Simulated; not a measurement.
# Hf3SnTe8: a closer look at a trial structure

Aim: for this structure of Hf3SnTe8, compute bands, density of states and charges and see how the gap depends on the level of theory.

Method: DFT PBE, scalar-relativistic, plane waves, PAW, unless a step names another level.

1 further run of the same task is left out (it didn't finish). Runs told in other sessions of the task aren't counted.

**1. The starting structure**

It takes space group C2/m (No. 12, monoclinic). Conventional cell: a = 14.053 Å, b = 8.111 Å, c = 10.164 Å, α = 90.00°, β = 133.57°, γ = 90.00°. Around Hf (site symmetry -1) lie 6 Te at 2.90 to 2.92 Å. Hf (site symmetry 2/m) is surrounded by 6 Te at 2.90 to 2.93 Å. Around Sn (site symmetry 2/m) lie 6 Te at 3.00 Å. Te (site symmetry 1) has 2 Hf at 2.90 Å and 1 Sn at 3.00 Å in its first shell of neighbours. Around Te (site symmetry m) lie 3 Hf at 2.92 to 2.93 Å. Te (site symmetry m) has 2 Hf at 2.90 Å and 1 Sn at 3.00 Å in its first shell of neighbours.

Structure file:

```
Hf Sn Te
1.0
     7.02665   -4.05572    0.00000
     7.02665    4.05572    0.00000
    -7.00519    0.00000    7.36379
Hf Sn Te
3 1 8
Cartesian
  3.5133 -2.0279 0.0000
  0.0000 0.0000 0.0000
  3.5133 2.0279 0.0000
  7.0267 0.0000 0.0000
  -1.1929 -2.1026 5.6037
  -4.6621 0.0000 5.6111
  -1.1929 2.1026 5.6037
  2.4514 0.0000 5.6012
  11.7103 0.0000 1.7527
  8.2411 2.1026 1.7601
  4.5967 0.0000 1.7626
  8.2411 -2.1026 1.7601
```

It is the end of an earlier relaxation with the same method, from a generated guess; it needn't be the stable form of this composition. At a tolerance of 0.05 Å it has space group C2/m (No. 12); it has 34.98 Å³/atom, an uncorrected energy of -0.62 eV/atom over the elements.

**2. Bands, states and charges**

The input, input.yaml:

```yaml
crystal:
  lattice:
    - [7.0266514, -4.0557191, 0.0]
    - [7.0266514, 4.0557191, 0.0]
    - [-7.0051922, 0.0, 7.3637938]
  atoms:
    - { symbol: Hf, position: [0.5, 0.0, 0.0] }
    - { symbol: Hf, position: [0.0, 0.0, 0.0] }
    - { symbol: Hf, position: [0.0, 0.5, 0.0] }
    - { symbol: Sn, position: [0.5, 0.5, 0.0] }
    - { symbol: Te, position: [0.553658, 0.035224, 0.76098] }
    - { symbol: Te, position: [0.048079, 0.048079, 0.76198] }
    - { symbol: Te, position: [0.035224, 0.553658, 0.76098] }
    - { symbol: Te, position: [0.553594, 0.553594, 0.760636] }
    - { symbol: Te, position: [0.951921, 0.951921, 0.23802] }
    - { symbol: Te, position: [0.446342, 0.964776, 0.23902] }
    - { symbol: Te, position: [0.446406, 0.446406, 0.239364] }
    - { symbol: Te, position: [0.964776, 0.446342, 0.23902] }
basis:
  ecutwfc: 420
kpoints:
  mp_grid: { grid: [6, 6, 6] }
  band_path:
    path:
      - [[0.0, 0.0, 0.0], [-0.40866033, 0.40866033, 0.0]]
      - [[-0.59133967, -0.40866033, 0.0], [-0.5, -0.5, 0.0], [0.0, 0.0, 0.0], [-0.5, -0.5, 0.5], [-0.74254746, -0.25745254, 0.5]]
      - [[-0.25745254, 0.25745254, 0.5], [0.0, 0.0, 0.5], [0.0, 0.0, 0.0]]
      - [[-0.5, 0.0, 0.5], [0.0, 0.0, 0.0], [-0.5, 0.0, 0.0]]
    npoints: 10
hamiltonian:
  xc: pbe
scf:
  occupations: { method: gaussian, width: 0.1 }
  n_extra_bands: 30
output:
  forces: true
  stress: true
  eigenvalues: true
  populations: true
  dos: { projected: true, de: 0.02, nscf_kmesh: { grid: [8, 8, 8] } }
  bader: false
```

The run is started by

```console
$ dft run input.yaml --threads 4 --pin off --max-ram 8192MiB --backend cpu --events-out ev --progress --plain --runs-dir out
```

Log:

```text
Warning: RAYON_NUM_THREADS=4 ignored (pool sized by the plan → 4); use --threads N
scf.n_extra_bands = 30 over 110 filled bands (N_el = 220.0): the run solves 140 bands
Engine: dft, aarch64-unknown-linux-gnu
Pseudopotentials: kind: paw
Pseudopotential: Hf, paw, valence charge 26, recommended cutoff 420 eV (normal), Hf.paw
Pseudopotential: Sn, paw, valence charge 14, recommended cutoff 420 eV (normal), Sn.paw
Pseudopotential: Te, paw, valence charge 16, recommended cutoff 420 eV (normal), Te.paw
Functional definition: PBE
  parameter kappa = 0.804
  parameter beta = 0.06672455060314922
  exchange = pbe_x(kappa = kappa, mu = beta*pi^2/3)
  correlation = pbe_c(beta = beta)
Crystal: 12 atoms, lattice volume = 419.709 Å³
Basis set: ecut = 420 eV, 8157 PW (Γ), exchange–correlation on 120×120×144 points (8 copies of the dense FFT grid, shifted against one another)
Bands: 140, of which v1, the nominal top of the filled ones, is band 110 counted from 1 (109 counted from 0)
Symmetry: 4 space group operations
Space group: C2/m (ITA 12), of the structure as read, at distance tolerance 7.5e-5 Å
k-points: 68 of 216
Non-local potential: Hf, projectors of the file, l = 0: 3, l = 1: 2, l = 2: 2, l = 3: 3
Non-local potential: Sn, projectors of the file, l = 0: 2, l = 1: 2, l = 2: 2, l = 3: 2
Non-local potential: Te, projectors of the file, l = 0: 2, l = 1: 2, l = 2: 2, l = 3: 2
PAW form: soft (Blöchl's): semilocal exchange-correlation on the pseudo side does not see the compensation charge
PAW one-centre angular grid: Hf, 590 points (default); XC on 64 Gauss nodes
PAW one-centre angular grid: Sn, 590 points (default); XC on 64 Gauss nodes
PAW one-centre angular grid: Te, 590 points (default); XC on 64 Gauss nodes
Initial density: superposition of atomic densities (neutral atoms: chi_scale 0, normalization atom), corrected by the library's trained network
Initial wavefunctions: pseudopotential atomic-orbital guess
Functional: x = pbe(κ = 0.804, μ = 0.2195149727645171), c = pbe(β = 0.06672455060314922)
SCF iter   1: F=—  HF=-109035.424027 eV  |F-HF|=—  |Δ(HF+E_count)|=         —  Δρ=1.91e-3  dr2=2.50e-2  ethr=1.77e-3  ⟨swp⟩=6.0  Hψ=34708  notcnv=0  defer=363
preconditioner: auto → LDOS  [insulator: Δε(μ)=0.102 eV  Ē_g=11.703 eV  σ=0.100 eV  W_gap=0.53  n_scr=102 (ndim 8)  ℏωp=18.7 eV  f_vac=0.149  D(μ)=2.71/eV (n_scr^D=12)  ε∞_Penn≈3.5  β→1.0]
SCF iter   2: F=—  HF=-109035.428386 eV  |F-HF|=—  |Δ(HF+E_count)|=   4.36e-3  Δρ=1.30e-3  dr2=3.25e-2  ethr=1.14e-5  ⟨swp⟩=2.1  Hψ=17376  notcnv=0  defer=620
SCF iter   3: F=—  HF=-109035.424916 eV  |F-HF|=—  |Δ(HF+E_count)|=   3.47e-3  Δρ=8.51e-4  dr2=1.65e-2  ethr=1.14e-5  ⟨swp⟩=2.0  Hψ=14223  notcnv=0  defer=620
SCF iter   4: F=—  HF=-109035.422377 eV  |F-HF|=—  |Δ(HF+E_count)|=   2.54e-3  Δρ=2.79e-4  dr2=1.42e-3  ethr=7.48e-6  ⟨swp⟩=2.0  Hψ=9706  notcnv=0  defer=620
SCF iter   5: F=—  HF=-109035.422107 eV  |F-HF|=—  |Δ(HF+E_count)|=   2.70e-4  Δρ=6.20e-5  dr2=8.09e-5  ethr=6.46e-7  ⟨swp⟩=2.0  Hψ=14200  notcnv=0  defer=620
SCF iter   6: F=—  HF=-109035.422051 eV  |F-HF|=—  |Δ(HF+E_count)|=   5.54e-5  Δρ=1.16e-5  dr2=2.06e-6  ethr=3.68e-8  ⟨swp⟩=2.0  Hψ=9959  notcnv=0  defer=610
SCF iter   7: F=—  HF=-109035.422051 eV  |F-HF|=—  |Δ(HF+E_count)|=   1.34e-7  Δρ=4.53e-6  dr2=1.16e-7  ethr=9.35e-10  ⟨swp⟩=2.0  Hψ=10234  notcnv=0  defer=603
SCF iter   8: F=-109035.422051 eV  HF=-109035.422051 eV  |F-HF|=1.18e-9  |Δ(HF+E_count)|=   3.07e-8  Δρ=1.51e-6  dr2=7.35e-9  ethr=4.55e-11  ⟨swp⟩=11.7  Hψ=48022  notcnv=0
SCF 1 converged in 8 iterations: F = -109035.422051 eV  dr2 = 7.35e-9
NSCF: frozen V_eff on 94 k-points
NSCF: frozen V_eff on 150 k-points
SCF converged after 8 iterations
Free energy (F): -109035.422051 eV
Harris-Foulkes:  -109035.422051 eV  (|F-HF|=1.18e-9)
Internal energy: -109035.407557 eV  (E = F + TS)
E sigma→0 (E₀):  -109035.414804 eV
Entropy (-TS):   -0.014494 eV (-1.208 meV/atom)
Fermi energy:    8.468872 eV
--- Per-component energies (eV) ---
  E_band       = -3000.635663
  E_kinetic    = 2886.403450
  E_local      = -38828.224251  (includes V_loc(G=0)·N_el)
  E_nonlocal   = -6245.988626
  E_hartree    = 20014.149317
  E_xc         = -2270.899235
  E_vxc        = -1719.617912  (∫ρ·V_xc dr)
  E_paw        = -62216.744156  (= ΣΔE_a)
  E_vpaw       = 878.486170  (= ΣTr[D̂ρ^β])
  E_aug_tail   = -0.001616  (compensation charges beyond the density's cutoff)
  E_ewald      = -22374.102441
  E_smearing   = -0.014494  (= −TS)
  E_closure    = -0.000000  (closes the sum)
  Σ components = -109035.422051   (vs F -109035.422051, Δ=0.00e0)
--- Forces (eV/Å), atoms counted from 1 ---
  atom   1  Hf     0.00000000     0.00000000     0.00000000
  atom   2  Hf     0.00000000     0.00000000    -0.00000000
  atom   3  Hf     0.00000000     0.00000000    -0.00000000
  atom   4  Sn     0.00000000     0.00000000     0.00000000
  atom   5  Te     0.00022389     0.00056442    -0.00016292
  atom   6  Te     0.00018690    -0.00000000     0.00086595
  atom   7  Te     0.00022389    -0.00056442    -0.00016292
  atom   8  Te    -0.00038323     0.00000000    -0.00089071
  atom   9  Te    -0.00018690     0.00000000    -0.00086595
  atom  10  Te    -0.00022389    -0.00056442     0.00016292
  atom  11  Te     0.00038323    -0.00000000     0.00089071
  atom  12  Te    -0.00022389     0.00056442     0.00016292
  max |Σ_I F_I| component: 1.08e-19 eV/Å
--- Stress (GPa, compression-positive) ---
        0.004843       0.000000      -0.000414
        0.000000       0.005639       0.000000
       -0.000414       0.000000       0.006139
  P = ⅓ Tr σ = 0.0055 GPa (0.055 kbar)
--- Band table (eV; the first three rows and the last of 68) ---
  k-point 0: bands = ["-54.2906", "-54.2900", "-54.2876", "-27.7141", "-27.7130", "-27.7106", "-27.7097", "-27.7095", "-27.7085", "-27.6918", "-27.6917", "-27.6883", "-27.6883", "-27.6860", "-27.6856", "-27.6722", "-27.6717", "-27.6675", "-27.6674", "-27.6665", "-27.6659", "-27.6353", "-27.6352", "-27.6332", "-27.6331", "-27.6285", "-27.6242", "-27.6225", "-27.6219", "-27.6183", "-27.6176", "-27.6089", "-27.6088", "-27.6076", "-27.6072", "-27.6061", "-27.6057", "-27.6027", "-27.6024", "-27.6018", "-27.6018", "-27.5883", "-27.5881", "-22.9414", "-22.9311", "-22.9296", "-22.9048", "-22.8923", "-22.8913", "-22.8810", "-22.8681", "-22.8660", "-13.0641", "-13.0634", "-13.0332", "-13.0326", "-13.0127", "-4.2819", "-4.2774", "-4.2754", "-4.2706", "-4.2692", "-4.2643", "-4.2545", "-4.2536", "-4.2527", "-4.2520", "-4.2497", "-4.2497", "-4.2481", "-4.2469", "-4.2450", "-4.2428", "-4.2408", "-4.2396", "-4.2390", "-4.2375", "-4.2366", "-3.3170", "-2.1024", "-2.0024", "-1.8560", "-1.8328", "-1.8191", "-1.7801", "-1.7248", "1.4036", "3.9657", "3.9987", "4.1451", "4.5798", "4.7430", "4.9670", "6.2153", "6.2608", "6.3116", "6.4403", "6.4621", "6.5946", "6.6227", "6.7241", "6.9067", "7.2621", "7.3322", "7.3930", "7.6123", "7.6186", "7.6811", "8.1969", "8.8039", "8.8045", "9.0216", "9.0411", "9.2472", "10.3327", "10.4054", "10.5460", "10.9330", "10.9341", "10.9491", "11.2817", "11.8884", "12.1738", "12.2591", "12.4110", "12.4992", "12.5839", "12.6242", "12.9026", "13.0924", "13.4455", "13.4474", "13.4554", "13.7669", "13.9082", "13.9666", "14.1754", "15.0963", "15.6139", "15.8686"]
  k-point 1: bands = ["-54.2906", "-54.2900", "-54.2876", "-27.7142", "-27.7130", "-27.7106", "-27.7097", "-27.7095", "-27.7085", "-27.6917", "-27.6917", "-27.6883", "-27.6883", "-27.6860", "-27.6856", "-27.6721", "-27.6718", "-27.6675", "-27.6674", "-27.6665", "-27.6659", "-27.6353", "-27.6352", "-27.6331", "-27.6331", "-27.6285", "-27.6242", "-27.6225", "-27.6219", "-27.6183", "-27.6175", "-27.6089", "-27.6088", "-27.6076", "-27.6072", "-27.6061", "-27.6057", "-27.6027", "-27.6024", "-27.6019", "-27.6018", "-27.5884", "-27.5881", "-22.9414", "-22.9311", "-22.9296", "-22.9048", "-22.8923", "-22.8913", "-22.8810", "-22.8681", "-22.8660", "-13.0641", "-13.0634", "-13.0332", "-13.0326", "-13.0127", "-4.2819", "-4.2774", "-4.2754", "-4.2707", "-4.2692", "-4.2643", "-4.2545", "-4.2536", "-4.2527", "-4.2520", "-4.2497", "-4.2497", "-4.2481", "-4.2469", "-4.2450", "-4.2428", "-4.2408", "-4.2396", "-4.2390", "-4.2375", "-4.2367", "-3.2952", "-2.1441", "-1.9979", "-1.8519", "-1.8422", "-1.8077", "-1.7859", "-1.7322", "1.4223", "3.9752", "3.9943", "4.2615", "4.6167", "4.8078", "4.9058", "6.2065", "6.2169", "6.3261", "6.4478", "6.5440", "6.5907", "6.6305", "6.7140", "6.8022", "7.1917", "7.3323", "7.3695", "7.5821", "7.6384", "7.6896", "7.8379", "8.7847", "8.7848", "9.0536", "9.0642", "9.2870", "10.3651", "10.4007", "10.6115", "10.9290", "10.9325", "10.9492", "11.3049", "11.7950", "12.1425", "12.2685", "12.6393", "12.6656", "12.6748", "12.8313", "12.9282", "13.2101", "13.2969", "13.3137", "13.5730", "13.8432", "13.8478", "13.9959", "14.5228", "15.0788", "15.3851", "15.7477"]
  k-point 2: bands = ["-54.2906", "-54.2900", "-54.2876", "-27.7142", "-27.7130", "-27.7107", "-27.7098", "-27.7094", "-27.7085", "-27.6917", "-27.6917", "-27.6883", "-27.6883", "-27.6860", "-27.6856", "-27.6721", "-27.6718", "-27.6674", "-27.6674", "-27.6664", "-27.6659", "-27.6353", "-27.6352", "-27.6331", "-27.6331", "-27.6285", "-27.6242", "-27.6225", "-27.6220", "-27.6182", "-27.6175", "-27.6089", "-27.6088", "-27.6076", "-27.6073", "-27.6061", "-27.6056", "-27.6027", "-27.6024", "-27.6019", "-27.6018", "-27.5884", "-27.5880", "-22.9414", "-22.9311", "-22.9296", "-22.9048", "-22.8923", "-22.8913", "-22.8810", "-22.8681", "-22.8660", "-13.0641", "-13.0634", "-13.0332", "-13.0326", "-13.0127", "-4.2820", "-4.2774", "-4.2754", "-4.2707", "-4.2692", "-4.2643", "-4.2546", "-4.2536", "-4.2527", "-4.2521", "-4.2497", "-4.2497", "-4.2482", "-4.2469", "-4.2450", "-4.2428", "-4.2408", "-4.2396", "-4.2390", "-4.2375", "-4.2367", "-3.2473", "-2.2308", "-1.9887", "-1.8461", "-1.8402", "-1.8041", "-1.8011", "-1.7431", "1.4578", "3.9851", "3.9986", "4.5473", "4.6471", "4.8631", "4.9436", "6.1727", "6.2284", "6.3036", "6.4538", "6.4955", "6.5665", "6.6169", "6.6415", "6.7450", "7.0789", "7.2417", "7.2617", "7.4489", "7.5576", "7.6682", "7.6895", "8.7508", "8.7522", "9.0554", "9.0942", "9.3458", "10.3791", "10.3912", "10.7407", "10.9320", "10.9324", "10.9495", "11.3118", "11.9068", "12.0127", "12.3433", "12.6058", "12.7114", "12.7559", "13.0075", "13.2406", "13.3119", "13.4625", "13.5308", "13.7289", "13.8645", "13.9749", "14.0444", "14.9551", "15.0557", "15.2518", "15.6254"]
  k-point 67: bands = ["-54.2905", "-54.2900", "-54.2877", "-27.7141", "-27.7127", "-27.7103", "-27.7100", "-27.7092", "-27.7090", "-27.6915", "-27.6913", "-27.6883", "-27.6882", "-27.6861", "-27.6860", "-27.6719", "-27.6717", "-27.6678", "-27.6674", "-27.6664", "-27.6660", "-27.6352", "-27.6345", "-27.6338", "-27.6331", "-27.6285", "-27.6242", "-27.6205", "-27.6203", "-27.6198", "-27.6197", "-27.6089", "-27.6088", "-27.6078", "-27.6067", "-27.6061", "-27.6059", "-27.6025", "-27.6025", "-27.6019", "-27.6018", "-27.5883", "-27.5883", "-22.9341", "-22.9197", "-22.9169", "-22.9153", "-22.9095", "-22.8941", "-22.8772", "-22.8705", "-22.8685", "-13.0640", "-13.0633", "-13.0331", "-13.0326", "-13.0126", "-4.2807", "-4.2774", "-4.2763", "-4.2707", "-4.2672", "-4.2663", "-4.2544", "-4.2511", "-4.2509", "-4.2498", "-4.2495", "-4.2473", "-4.2460", "-4.2460", "-4.2451", "-4.2446", "-4.2436", "-4.2422", "-4.2419", "-4.2402", "-4.2390", "-2.8051", "-2.7105", "-1.9585", "-1.9541", "-1.8909", "-1.8527", "-1.8521", "-1.6945", "1.8454", "4.3920", "4.4636", "4.7476", "4.8260", "5.2855", "5.2978", "5.3828", "5.8060", "5.8855", "5.9301", "6.0978", "6.3552", "6.4092", "6.4261", "6.6148", "6.7223", "6.8808", "6.9510", "7.5208", "7.7139", "7.7624", "7.9974", "8.3715", "8.9559", "9.1818", "9.9830", "10.1952", "10.3431", "10.4070", "10.5833", "10.5937", "10.6288", "10.9374", "11.2409", "11.9001", "12.2091", "12.4591", "12.6778", "12.7090", "12.8512", "12.8706", "13.2712", "13.5985", "13.8518", "13.9984", "14.0802", "14.1160", "14.4099", "14.5911", "15.0058", "15.5753", "15.6666", "15.6790"]
--- Löwdin populations: 12 sites ---
  site symbol       q [e]
     0     Hf     25.4993
     1     Hf     25.4992
     2     Hf     25.4993
     3     Sn     13.7361
     4     Te     16.1379
     5     Te     16.1541
     6     Te     16.1379
     7     Te     16.1431
     8     Te     16.1541
     9     Te     16.1379
    10     Te     16.1431
    11     Te     16.1379
  spilling = 0.002819 (of n_electrons = 220.000000)
```

Run time: 4.7 min. Hardware: 4 threads of Arm Neoverse V2, shared host; peak memory 5.4 GiB.

Per atom:

```tsv
atom	Löwdin electrons
Hf1	25.50
Hf2	25.50
Hf3	25.50
Sn4	13.74
Te5	16.14
Te6	16.15
Te7	16.14
Te8	16.14
Te9	16.15
Te10	16.14
Te11	16.14
Te12	16.14
```

The Löwdin counts miss 0.62 of the 220 electrons, which the atomic orbitals do not span, so they are no charges.

From bands.tsv, the levels nearest the Fermi level at the path's corners, in eV from the Fermi level:

```
point  band 107  band 108  band 109  band 110  band 111  band 112  band 113  band 114
    Γ     -0.85     -0.79     -0.27      0.34      0.34      0.55      0.57      0.78
    C     -1.06     -0.99     -0.80     -0.60      0.28      1.13      1.54      1.82
   C2     -1.06     -0.99     -0.80     -0.60      0.28      1.13      1.54      1.82
   Y2     -1.08     -0.96     -0.58     -0.25      0.23      0.72      1.50      1.97
    Γ     -0.85     -0.79     -0.27      0.34      0.34      0.55      0.57      0.78
   M2     -0.76     -0.71     -0.47     -0.10      0.49      0.71      1.51      1.73
    D     -0.89     -0.84     -0.78     -0.58      0.37      1.32      1.34      1.71
   D2     -0.89     -0.84     -0.78     -0.58      0.37      1.32      1.34      1.71
    A     -0.90     -0.83     -0.75      0.27      0.27      0.56      0.64      0.91
    Γ     -0.85     -0.79     -0.27      0.34      0.34      0.55      0.57      0.78
   L2     -1.00     -0.87     -0.62     -0.19      0.41      0.78      1.49      1.87
    Γ     -0.85     -0.79     -0.27      0.34      0.34      0.55      0.57      0.78
   V2     -0.81     -0.66     -0.57     -0.16      0.32      0.66      1.49      1.88
```

States per cell in windows of 1 eV, from dos.tsv and pdos.tsv (zero at the Fermi level):

```
from  to  total  Hf 6s  Hf 5d  Sn 5p  Te 5p
  -7  -6   1.97   0.02   0.08   0.00   0.50
  -6  -5   0.00   0.00   0.00   0.00   0.00
  -5  -4   1.96   0.36   0.24   0.02   1.24
  -4  -3  10.13   0.68   1.11   1.01   6.68
  -3  -2  11.22   0.10   2.45   0.32   7.98
  -2  -1  14.61   0.07   2.74   0.21  10.94
  -1   0   8.00   0.03   0.88   0.11   6.64
   0   1   3.72   0.05   1.77   0.04   1.47
   1   2   7.14   0.06   5.08   0.15   1.52
   2   3   9.41   0.36   6.82   0.18   1.64
   3   4   9.50   0.25   2.94   1.83   2.83
   4   5   9.78   0.68   2.82   1.11   3.08
   5   6   8.49   1.30   0.78   0.13   1.40
```

Below -7 eV lie 172 or so more states.

(Continued in part 2 of 2.)
